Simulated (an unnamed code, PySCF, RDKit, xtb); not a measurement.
# Solving CH4Sn, step by step, part 2 of 2

Given the formula CH4Sn and nothing else, which arrangement of the atoms is the most stable in the gas at 298.15 K, and what are its properties?

xtb, the unnamed code and PySCF; isolated molecules. Earlier steps stand in the parts before.

## Step 7: Harmonic analysis of the finalists

The lowest few in one piece go on as finalists. Harmonic vibrations at B3LYP-D3(BJ)/def2-SVP test each finalist and give the zero-point energy and the thermal terms. The first, c886a:

The input, input.yaml:

```yaml
crystal:
  periodic: [false, false, false]
  atoms:
    - {symbol: C, position_ang: [-2.115114, -0.590837, -0.471880]}
    - {symbol: Sn, position_ang: [-0.057060, 0.172199, -0.111644]}
    - {symbol: H, position_ang: [-2.476608, -1.106599, 0.434348]}
    - {symbol: H, position_ang: [-2.817654, 0.211854, -0.738765]}
    - {symbol: H, position_ang: [-2.090287, -1.339469, -1.282320]}
    - {symbol: H, position_ang: [0.549670, -1.481307, 0.246722]}
basis:
  gaussian: {orbitals: def2-SVP}
hamiltonian: {xc: {name: B3LYP}, dispersion: d3bj}
scf: {lower_state_search: "off"}
phonons: {}
```

On the command line:

```sh
$ dft run input.yaml --threads 1 --pin off --max-ram 2610MiB --events-out events.jsonl --progress --plain --runs-dir runs
```

Standard output (excerpt; [...] marks lines left out):

```text
Warning: RAYON_NUM_THREADS=1 ignored (pool sized by the plan → 1); use --threads N
Functional definition: B3LYP
  name "B3LYP"
[...]
756 factors; integrals over basis functions are off by at most 2.9e-4 eV
[...]
mean field -6934.02138437 eV, -254.8205858270 hartree, gradient 1.4e-6 eV, S^2 0.000000; 0 other end points of the search recorded, 0 dependent functions left out
[...]
Atom 4 at    -2.090287    -1.339469    -1.282320 Å, force    -0.000145     0.000687     0.000671 eV/Å
Atom 5 at     0.549670    -1.481307     0.246722 Å, force    -0.000806     0.002018    -0.000377 eV/Å
Dipole moment:    -0.075859     0.080021    -0.027779 e Å
Vibrations: 138.60 463.18 515.15 548.40 780.77 1175.15 1419.44 1426.49 1665.28 3017.54 3103.96 3141.65 cm⁻¹, zero-point energy 1.078390 eV
Checks for a lower state left out: stability, starts, cluster_reference, orbital_swaps, neighbouring_geometries, increment
```

It took 2 min on 1 thread of AMD EPYC (Zen 3), shared host.

## Step 8: Thermal terms of the finalists

At 298.15 K and 1 atm, ideal gas, rigid rotor and harmonic oscillator:

```tsv
label	SMILES	spin	point group	lowest mode (cm⁻¹)	zero-point (kcal/mol)	G − E (kcal/mol)
c886a	[CH3][SnH]	singlet	Cs	139	24.9	8.0
c453a	[CH3][SnH]	triplet	Cs	44	25.0	6.9
c928a	[CH2]=[SnH2]	singlet	C2v	106	22.3	5.8
```

## Step 9: The final energy

Single points at CCSD(T)/def2-TZVPP on the refined geometries decide the order.

c886a, CCSD(T)/def2-TZVPP:

The input, input.yaml:

```yaml
crystal:
  periodic: [false, false, false]
  atoms:
    - symbol: C
      position_ang: [-2.115114, -0.590837, -0.471880]
    - symbol: Sn
      position_ang: [-0.057060, 0.172199, -0.111644]
    - symbol: H
      position_ang: [-2.476608, -1.106599, 0.434348]
    - symbol: H
      position_ang: [-2.817654, 0.211854, -0.738765]
    - symbol: H
      position_ang: [-2.090287, -1.339469, -1.282320]
    - symbol: H
      position_ang: [0.549670, -1.481307, 0.246722]
basis:
  gaussian: {orbitals: def2-TZVPP}
correlation: {method: ccsd_t, frozen_orbitals: {Sn: 4, C: 1, H: 0}}
```

On the command line:

```sh
$ dft run input.yaml --threads 1 --pin off --max-ram 2610MiB --events-out events.jsonl --progress --plain --runs-dir runs
```

Standard output (excerpt; [...] marks lines left out):

```text
Warning: RAYON_NUM_THREADS=1 ignored (pool sized by the plan → 1); use --threads N
Functional definition: HF
  name "HF"
[...]
962 factors; integrals over basis functions are off by at most 9.1e-4 eV
[...]
mean field -6898.91657526 eV, -253.5305078871 hartree, gradient 1.0e-6 eV, S^2 0.000000; 0 other end points of the search recorded, 0 dependent functions left out; unrestricted orbitals would lower it
5 core orbitals not correlated: weight in the atoms' cores, before any rotation towards them, 1.000 or more for the frozen orbitals, at most 0.000 for the correlated occupied ones
reference -6898.91657526 eV, -253.5305078871 hartree; 11, 11 occupied and 121, 121 virtual orbitals, 962 factors
second order -13.51380426 eV of doubles, -0.00000000 eV of singles
cycle   1  -13.53825793 eV  change   -2.4e-2 eV  update   8.8e-2
[...]
cycle   9  -13.95865773 eV  change   -4.0e-6 eV  update   1.1e-5
perturbative correction -0.44604398 eV, -0.0163918140 hartree
Total energy: -6913.32127697 eV, -254.0598709110 hartree
```

It took 62 s on 1 thread of AMD EPYC (Zen 3), shared host; peak memory 0.85 GiB.

## Step 10: c453a at CCSD(T)/def2-TZVPP

The input, input.yaml:

```yaml
crystal:
  periodic: [false, false, false]
  atoms:
    - {symbol: C, position_ang: [-2.209740, -0.646908, -0.498963]}
    - {symbol: Sn, position_ang: [-0.099094, -0.082438, -0.085580]}
    - {symbol: H, position_ang: [-2.613860, -1.117794, 0.407362]}
    - {symbol: H, position_ang: [-2.772346, 0.262633, -0.744183]}
    - {symbol: H, position_ang: [-2.211321, -1.342563, -1.348911]}
    - {symbol: H, position_ang: [1.009739, -1.363354, 0.350131]}
basis:
  gaussian: {orbitals: def2-TZVPP}
magnetization: {spin_polarized: true, initial_magnetization: 2}
correlation: {method: ccsd_t, frozen_orbitals: {Sn: 4, C: 1, H: 0}}
scf: {omitted_lower_state_checks: [cluster_reference]}
```

On the command line:

```sh
$ dft run input.yaml --threads 1 --pin off --max-ram 2610MiB --events-out events.jsonl --progress --plain --runs-dir runs
```

Standard output (excerpt; [...] marks lines left out):

```text
Warning: RAYON_NUM_THREADS=1 ignored (pool sized by the plan → 1); use --threads N
[... 2 set-up lines as earlier in the session ...]
[...]
962 factors; integrals over basis functions are off by at most 9.6e-4 eV
[...]
mean field -6898.28084088 eV, -253.5071450795 hartree, gradient 1.0e-6 eV, S^2 2.008470; 0 other end points of the search recorded, 0 dependent functions left out
5 core orbitals not correlated: weight in the atoms' cores, before any rotation towards them, 1.000 or more for the frozen orbitals, at most 0.000 for the correlated occupied ones
reference -6898.28084088 eV, -253.5071450795 hartree; 12, 10 occupied and 120, 122 virtual orbitals, 962 factors
second order -12.89774767 eV of doubles, -0.00000000 eV of singles
cycle   1  -12.97805985 eV  change   -8.0e-2 eV  update   8.5e-2
[...]
cycle  11  -13.38635677 eV  change   -1.3e-5 eV  update   1.5e-5
perturbative correction -0.42504667 eV, -0.0156201770 hartree
Total energy: -6912.09224432 eV, -254.0147047942 hartree
Checks for a lower state left out: cluster_reference
```

Wall time 4.2 min (1 thread of AMD EPYC (Zen 3), shared host); peak memory 2 GiB.

For c886a, c928a the log finds that unrestricted Hartree-Fock orbitals lie lower, a sign to watch the closed-shell reference there.

## Step 11: Free energies and the winner

Energies in kcal/mol from c886a; G adds the thermal terms to the CCSD(T)/def2-TZVPP energy. The columns left of the relaxed level are at the tight-binding geometries.

```tsv
label	SMILES	spin	HF/STO-3G	r2SCAN-D4/def2-SVP	B3LYP-D3(BJ)/def2-SVP	HF/def2-TZVPP	MP2/def2-TZVPP	CCSD(T)/def2-TZVPP	G	share at equilibrium	T1
c886a	[CH3][SnH]	singlet	0.0	0.0	0.0	0.0	0.0	0.0	0.0	100.0 %	0.014
c453a	[CH3][SnH]	triplet	19.1	27.5	30.7	14.7	28.9	28.3	27.3	< 0.1 %	0.016
c928a	[CH2]=[SnH2]	singlet	45.9	40.6	40.2	43.5	33.1	32.1	29.9	< 0.1 %	0.017
```

Lowest found: c886a, `[CH3][SnH]`, a singlet of point group Cs. Bond lengths: C1–Sn2 2.224 Å, C1–H3 1.104 Å, C1–H4 1.100 Å, C1–H5 1.104 Å, Sn2–H6 1.797 Å. Angles: C1–Sn2–H6 91.7°, Sn2–C1–H3 109.3°, Sn2–C1–H4 112.3°, Sn2–C1–H5 109.3°, H3–C1–H4 109.3°, H3–C1–H5 107.1°, H4–C1–H5 109.3°.

```xyz
6

C    -2.1151   -0.5908   -0.4719
Sn   -0.0571    0.1722   -0.1116
H    -2.4766   -1.1066    0.4343
H    -2.8177    0.2119   -0.7388
H    -2.0903   -1.3395   -1.2823
H     0.5497   -1.4813    0.2467
```

## Step 12: Density, orbitals and dipole (PBE0/def2-TZVPD)

The input, input.yaml:

```yaml
crystal:
  periodic: [false, false, false]
  atoms:
    - symbol: C
      position_ang: [-2.115114, -0.590837, -0.471880]
    - symbol: Sn
      position_ang: [-0.057060, 0.172199, -0.111644]
    - symbol: H
      position_ang: [-2.476608, -1.106599, 0.434348]
    - symbol: H
      position_ang: [-2.817654, 0.211854, -0.738765]
    - symbol: H
      position_ang: [-2.090287, -1.339469, -1.282320]
    - symbol: H
      position_ang: [0.549670, -1.481307, 0.246722]
basis:
  gaussian:
    orbitals: def2-TZVPD
magnetization:
  spin_polarized: false
hamiltonian:
  xc: {name: PBE0}
output: {forces: true, orbitals: {seedname: orbitals}}
```

On the command line:

```sh
$ dft run input.yaml --threads 1 --pin off --max-ram 2610MiB --events-out events.jsonl --progress --plain --runs-dir runs
```

Standard output (excerpt; [...] marks lines left out):

```text
Warning: RAYON_NUM_THREADS=1 ignored (pool sized by the plan → 1); use --threads N
Functional definition: PBE0
  name "PBE0"
[...]
866 factors; their error is unknown
[...]
mean field -6931.99000680 eV, -254.7459340783 hartree, gradient 3.0e-5 eV, S^2 0.000000; 0 other end points of the search recorded, 0 dependent functions left out
[...]
reference -6931.99003986 eV, -254.7459352932 hartree; 16, 16 occupied and 113, 113 virtual orbitals, 866 factors
[...]
Atom 1 at    -0.057060     0.172199    -0.111644 Å, force    -0.321397    -0.328290    -0.028313 eV/Å
Atom 2 at    -2.476608    -1.106599     0.434348 Å, force     0.108286     0.146480    -0.246811 eV/Å
Atom 3 at    -2.817654     0.211854    -0.738765 Å, force     0.210421    -0.225153     0.077855 eV/Å
Atom 4 at    -2.090287    -1.339469    -1.282320 Å, force     0.002586     0.210384     0.223276 eV/Å
Atom 5 at     0.549670    -1.481307     0.246722 Å, force    -0.054677     0.180036    -0.036397 eV/Å
Dipole moment:    -0.066417     0.095476    -0.027746 e Å
```

It took 10 s on 1 thread of AMD EPYC (Zen 3), shared host.

## Step 13: Frequencies after a tight-binding relaxation (GFN2-xTB)

The input, start.xyz:

```xyz
6
c886a
C     -2.115114    -0.590837    -0.471880
Sn    -0.057060     0.172199    -0.111644
H     -2.476608    -1.106599     0.434348
H     -2.817654     0.211854    -0.738765
H     -2.090287    -1.339469    -1.282320
H      0.549670    -1.481307     0.246722
```

On the command line:

```sh
$ xtb start.xyz --gfn 2 --ohess tight
```

Standard output (excerpt; [...] marks lines left out):

```text
[...]
         ::                     SUMMARY                     ::
         :::::::::::::::::::::::::::::::::::::::::::::::::::::
         :: total energy              -6.268031718545 Eh    ::
         :: gradient norm              0.000149577749 Eh/a0 ::
         :: HOMO-LUMO gap              2.878958652788 eV    ::
         ::.................................................::
         :: SCC energy                -6.321771479571 Eh    ::
         :: -> isotropic ES            0.003685365392 Eh    ::
         :: -> anisotropic ES          0.005671944421 Eh    ::
         :: -> anisotropic XC          0.000554004324 Eh    ::
         :: -> dispersion             -0.002497190857 Eh    ::
         :: repulsion energy           0.053739761026 Eh    ::
         :: add. restraining           0.000000000000 Eh    ::
         :: total charge              -0.000000000000 e     ::
         :::::::::::::::::::::::::::::::::::::::::::::::::::::
[...]
          | TOTAL ENERGY               -6.268031718545 Eh   |
          | TOTAL ENTHALPY             -6.224606769427 Eh   |
          | TOTAL FREE ENERGY          -6.256803967244 Eh   |
          | GRADIENT NORM               0.000149583659 Eh/α |
[...]
```

## Step 14: Electronic excitations (TD-PBE0/def2-SVPD)

An in-house driver calls PySCF's response routines at TD-PBE0/def2-SVPD; it has no typed input.

Standard output:

```text
coarse grid: 23096 points
cycle   1  E = -252.8535347028  dE = -2.133e+01  |g| = 2.688e+00  |ddm| = 8.981e+00
cycle   2  E = -250.0006242599  dE =  2.853e+00  |g| = 4.537e+00  |ddm| = 1.420e+01
cycle   3  E = -254.6792044587  dE = -4.679e+00  |g| = 2.432e-01  |ddm| = 1.200e+01
cycle   4  E = -254.6917715323  dE = -1.257e-02  |g| = 1.052e-01  |ddm| = 4.999e-01
cycle   5  E = -254.6951651411  dE = -3.394e-03  |g| = 5.805e-02  |ddm| = 2.069e-01
cycle   6  E = -254.6961147810  dE = -9.496e-04  |g| = 5.897e-03  |ddm| = 6.247e-02
cycle   7  E = -254.6961288421  dE = -1.406e-05  |g| = 6.886e-04  |ddm| = 1.180e-02
cycle   8  E = -254.6961290602  dE = -2.180e-07  |g| = 1.963e-04  |ddm| = 1.721e-03
final grid: 46744 points
cycle   9  E = -254.6961396858  dE = -2.085e-08  |g| = 1.538e-04  |ddm| = 1.843e-03
cycle  10  E = -254.6961396892  dE = -3.416e-09  |g| = 1.371e-04  |ddm| = 5.282e-04
cycle  11  E = -254.6961396976  dE = -8.394e-09  |g| = 1.985e-05  |ddm| = 2.407e-04
cycle  12  E = -254.6961396977  dE = -1.086e-10  |g| = 3.951e-06  |ddm| = 2.399e-05
converged SCF energy = -254.6961396977

Static polarisability (au): isotropic 62.107, principal 49.631 62.101 74.589

Singlet excitations
state   eV       nm        f      main configurations
  1   2.3677    523.6   0.01718   H->L 0.99
  2   3.6559    339.1   0.00008   H-1->L 1.00
  3   5.4588    227.1   0.14644   H->L+1 0.94
  4   5.8576    211.7   0.24751   H->L+2 0.94
  5   6.4550    192.1   0.04244   H->L+3 0.83, H-1->L+1 0.11
  6   6.9065    179.5   0.15135   H-1->L+1 0.73, H->L+3 0.09, H-2->L 0.09
  7   7.0534    175.8   0.02491   H->L+4 0.79, H-3->L 0.20
  8   7.1197    174.1   0.01582   H-3->L 0.80, H->L+4 0.19

Triplet excitations (Tamm-Dancoff, eV): 1.4194 3.2602 4.4213
```

The roots found:

```tsv
excited state	energy (eV)	strength
1	2.368	0.0172
2	3.656	0.0001
3	5.459	0.1464
4	5.858	0.2475
5	6.455	0.0424
6	6.907	0.1514
7	7.053	0.0249
8	7.120	0.0158
```

## Step 15: The cation at the same geometry (PBE0/def2-TZVPD)

The input, input.yaml:

```yaml
crystal:
  periodic: [false, false, false]
  atoms:
    - {symbol: C, position_ang: [-2.115114, -0.590837, -0.471880]}
    - {symbol: Sn, position_ang: [-0.057060, 0.172199, -0.111644]}
    - {symbol: H, position_ang: [-2.476608, -1.106599, 0.434348]}
    - {symbol: H, position_ang: [-2.817654, 0.211854, -0.738765]}
    - {symbol: H, position_ang: [-2.090287, -1.339469, -1.282320]}
    - {symbol: H, position_ang: [0.549670, -1.481307, 0.246722]}
basis:
  gaussian:
    orbitals: def2-TZVPD
total_charge: 1
magnetization:
  spin_polarized: true
  initial_magnetization: 1
hamiltonian:
  xc: {name: PBE0}
```

On the command line:

```sh
$ dft run input.yaml --threads 1 --pin off --max-ram 2610MiB --events-out events.jsonl --progress --plain --runs-dir runs
```

Standard output (excerpt; [...] marks lines left out):

```text
Warning: RAYON_NUM_THREADS=1 ignored (pool sized by the plan → 1); use --threads N
[... 2 set-up lines as earlier in the session ...]
[...]
866 factors; their error is unknown
[...]
mean field -6923.62988931 eV, -254.4387054273 hartree, gradient 1.8e-5 eV, S^2 0.757748; 0 other end points of the search recorded, 0 dependent functions left out
reference -6923.62992012 eV, -254.4387065594 hartree; 16, 15 occupied and 113, 114 virtual orbitals, 866 factors
Total energy: -6923.62992012 eV, -254.4387065594 hartree
```

Run time: 15 s. Hardware: 1 thread of AMD EPYC (Zen 3), shared host.

Difference from the parent: 8.36 eV.

## Step 16: The anion at the same geometry (PBE0/def2-TZVPD)

input.yaml, as its differences from that of step 15:

```diff
@@ -1 +1,3 @@
+basis:
+  gaussian: {orbitals: def2-TZVPD}
 crystal:
@@ -9,10 +11,5 @@
     - {symbol: H, position_ang: [0.549670, -1.481307, 0.246722]}
-basis:
-  gaussian:
-    orbitals: def2-TZVPD
-total_charge: 1
-magnetization:
-  spin_polarized: true
-  initial_magnetization: 1
-hamiltonian:
-  xc: {name: PBE0}
+hamiltonian: {xc: pbe0}
+magnetization: {spin_polarized: true, initial_magnetization: 1}
+total_charge: -1
+scf: {lower_state_search: off}
```

On the command line:

```sh
$ dft run input.yaml --threads 1 --pin off --max-ram 2610MiB --events-out events.jsonl --progress --plain --runs-dir runs
```

Standard output (excerpt; [...] marks lines left out):

```text
Warning: RAYON_NUM_THREADS=1 ignored (pool sized by the plan → 1); use --threads N
[... 2 set-up lines as earlier in the session ...]
[...]
866 factors; their error is unknown
[...]
mean field -6932.90849569 eV, -254.7796879223 hartree, gradient 7.5e-6 eV, S^2 0.755603; 0 other end points of the search recorded, 0 dependent functions left out
reference -6932.90852991 eV, -254.7796891800 hartree; 17, 16 occupied and 112, 113 virtual orbitals, 866 factors
Total energy: -6932.90852991 eV, -254.7796891800 hartree
Checks for a lower state left out: stability, starts, cluster_reference, orbital_swaps, neighbouring_geometries, increment
```

Wall time 8.7 s (1 thread of AMD EPYC (Zen 3), shared host).

Parent less the species with the added electron: 0.92 eV.

## Step 17: The triplet at the same geometry (PBE0/def2-TZVPD)

The input, input.yaml:

```yaml
crystal:
  periodic: [false, false, false]
  atoms:
    - symbol: C
      position_ang: [-2.115114, -0.590837, -0.471880]
    - symbol: Sn
      position_ang: [-0.057060, 0.172199, -0.111644]
    - symbol: H
      position_ang: [-2.476608, -1.106599, 0.434348]
    - symbol: H
      position_ang: [-2.817654, 0.211854, -0.738765]
    - symbol: H
      position_ang: [-2.090287, -1.339469, -1.282320]
    - symbol: H
      position_ang: [0.549670, -1.481307, 0.246722]
basis:
  gaussian: {orbitals: def2-TZVPD}
magnetization: {spin_polarized: true, initial_magnetization: 2}
hamiltonian: {xc: pbe0}
```

On the command line:

```sh
$ dft run input.yaml --threads 1 --pin off --max-ram 2610MiB --events-out events.jsonl --progress --plain --runs-dir runs
```

Standard output (excerpt; [...] marks lines left out):

```text
Warning: RAYON_NUM_THREADS=1 ignored (pool sized by the plan → 1); use --threads N
[... 2 set-up lines as earlier in the session ...]
[...]
866 factors; their error is unknown
[...]
mean field -6930.50705350 eV, -254.6914365498 hartree, gradient 1.6e-5 eV, S^2 2.003250; 0 other end points of the search recorded, 0 dependent functions left out
reference -6930.50708922 eV, -254.6914378624 hartree; 17, 15 occupied and 112, 114 virtual orbitals, 866 factors
Total energy: -6930.50708922 eV, -254.6914378624 hartree
```

It took 14 s on 1 thread of AMD EPYC (Zen 3), shared host.

It lies 1.48 eV above the singlet.

## Step 18: Stability of the closed-shell solution (PBE0/def2-SVP)

The input, input.py:

```python
from pyscf import gto, dft

mol = gto.Mole()
mol.atom = [
    ('C', (-2.115114, -0.590837, -0.471880)),
    ('Sn', (-0.057060, 0.172199, -0.111644)),
    ('H', (-2.476608, -1.106599, 0.434348)),
    ('H', (-2.817654, 0.211854, -0.738765)),
    ('H', (-2.090287, -1.339469, -1.282320)),
    ('H', (0.549670, -1.481307, 0.246722)),
]
mol.basis = 'def2-svp'
mol.ecp = {'Sn': 'def2-svp'}
mol.max_memory = 1860
mol.verbose = 3
mol.spin = 0
mol.build()

mf = dft.RKS(mol)
mf.xc = 'pbe0'
mf = mf.density_fit(auxbasis='def2-universal-jkfit')
mf.max_cycle = 100
mf.grids.level = 3
mf.kernel()
if not mf.converged:
    mf = mf.newton().run(mf.mo_coeff, mf.mo_occ)

energy = mf.e_tot
print('E(%s) = %.9f' % ('PBE0', energy))
mo_i, mo_e, stable_i, stable_e = mf.stability(internal=True, external=True, return_status=True)
print('stable: internal', stable_i, 'external', stable_e)
```

On the command line:

```sh
$ OMP_NUM_THREADS=1 python input.py
```

Standard output:

```text
converged SCF energy = -254.693587367997
E(PBE0) = -254.693587368
<class 'pyscf.df.df_jk.DFRKS'> wavefunction is stable in the internal stability analysis
<class 'pyscf.df.df_jk.DFRKS'> wavefunction is stable in the real -> complex stability analysis
<class 'pyscf.df.df_jk.DFRKS'> wavefunction is stable in the RHF/RKS -> UHF/UKS stability analysis
stable: internal True external True
```

## Step 19: Outcome

This closing draws on all 2 parts.

```
                                                        quantity                                                                   value
                                          lowest structure found                                                 [CH3][SnH], singlet, Cs
                                                   next finalist                          [CH3][SnH], triplet, 27.3 kcal/mol higher in G
                       share at equilibrium, among the finalists                                                                 100.0 %
                                                          funnel  11 starts, 5 minima at GFN2-xTB, 6 screening runs, 3 relaxed, 3 ranked
harmonic wavenumbers, lowest and highest (B3LYP-D3(BJ)/def2-SVP)                                                       139 and 3142 cm⁻¹
                             rotational constants, same geometry                                              2.612, 0.2318, 0.2218 cm⁻¹
                                 dipole moment (PBE0/def2-TZVPD)                                                                  0.57 D
                                   HOMO energy (PBE0/def2-TZVPD)                                                                -6.26 eV
                                   LUMO energy (PBE0/def2-TZVPD)                                                                -2.65 eV
                                 HOMO–LUMO gap (PBE0/def2-TZVPD)                                                                 3.61 eV
                           lowest excitation (TD-PBE0/def2-SVPD)                                                     2.37 eV (f = 0.017)
                    strongest of the states computed, same level                                                     5.86 eV (f = 0.248)
             lowest triplet excitation, same level, Tamm-Dancoff                                                                 1.42 eV
                                      vertical ionisation energy                                                                 8.36 eV
                                      vertical electron affinity                                                                 0.92 eV
                                   vertical triplet less singlet                                                                +1.48 eV
```

In words: `[CH3][SnH]` comes out lowest. Among the finalists first place is clear (27.3 kcal/mol); structures outside the list aren't covered. HF/STO-3G, r2SCAN-D4/def2-SVP, B3LYP-D3(BJ)/def2-SVP, HF/def2-TZVPP and MP2/def2-TZVPP already put its bonding pattern lowest among the structures in one piece. Spin-orbit coupling, which matters for elements this heavy, is left out. Lowest found is not proven lowest: the search is finite, and each finalist counts with one conformer. Patterns outside the rules of the enumeration were met only by chance. The lowest isomer need not be the one that is made and kept in a bottle, which depends on barriers.
